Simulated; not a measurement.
# YN: the cost of one run

Method: DFT PBE, scalar-relativistic.

## Step 1: Starting point

The structure is cubic, space group Fm-3m (No. 225). Conventional cell: a = 4.877 Å, b = 4.877 Å, c = 4.877 Å, α = 90.00°, β = 90.00°, γ = 90.00°. Y (site symmetry m-3m) is surrounded by 6 N at 2.44 Å. N (site symmetry m-3m) has 6 Y at 2.44 Å as nearest neighbours.

As a file:

```cif
data_structure
_symmetry_space_group_name_H-M 'Fm-3m'
_symmetry_Int_Tables_number 225
_cell_length_a 4.8770
_cell_length_b 4.8770
_cell_length_c 4.8770
_cell_angle_alpha 90.000
_cell_angle_beta 90.000
_cell_angle_gamma 90.000
_cell_volume 116.00
loop_
_atom_site_label
_atom_site_type_symbol
_atom_site_symmetry_multiplicity
_atom_site_Wyckoff_symbol
_atom_site_fract_x
_atom_site_fract_y
_atom_site_fract_z
_atom_site_occupancy
Y1 Y 4 a 0.00000 0.00000 0.00000 1
N1 N 4 b 0.50000 0.00000 0.00000 1
```

The file gives the conventional cell by its symmetry; the runs use the cell typed in the input.

Atoms are numbered in the order of the input: Y1, N2.

## Step 2: The deformed structure

Space group Fm-3m before, R-3m after.

## Step 3: LAPW, all electrons

input.yaml reads:

```yaml
crystal:
  lattice:
    - [0.04877, 2.462885, 2.462885]
    - [2.462885, 0.04877, 2.462885]
    - [2.462885, 2.462885, 0.04877]
  atoms:
    - { symbol: "Y", position: [0.0, 0.0, 0.0] }
    - { symbol: "N", position: [0.5, 0.5, 0.5] }
kpoints:
  mp_grid: { grid: [9, 9, 9] }
  band_path:
    path:
      - [0.0, 0.0, 0.0]
      - [0.5, 0.5, 0.5]
      - [0.2451701269, 0.5, 0.7548298731]
      - [-0.2451701269, 0.2451701269, 0.5]
      - [0.0, 0.0, 0.5]
      - [0.0, 0.0, 0.0]
      - [-0.3725850634, 0.0, 0.3725850634]
      - [0.0, 0.3725850634, 0.6274149366]
      - [0.0, 0.5, 0.5]
    npoints: 5
scf:
  occupations: { method: fermi_dirac, width: 0.03 }
hamiltonian:
  xc: pbe
  pseudopotentials: { kind: all_electron, lapw: { basis_error: 0.0005 } }
output:
  forces: true
  stress: true
  eigenvalues: true
```

On the command line:

```console
dft run input.yaml --threads 1 --pin off --max-ram 3072MiB --backend cpu --events-out ev --progress --plain --runs-dir out
```

What time and memory should one allow on 1 thread of Intel Xeon Platinum 8488C (Sapphire Rapids), shared host?

About 13 s, with a peak of 0.4 GiB.
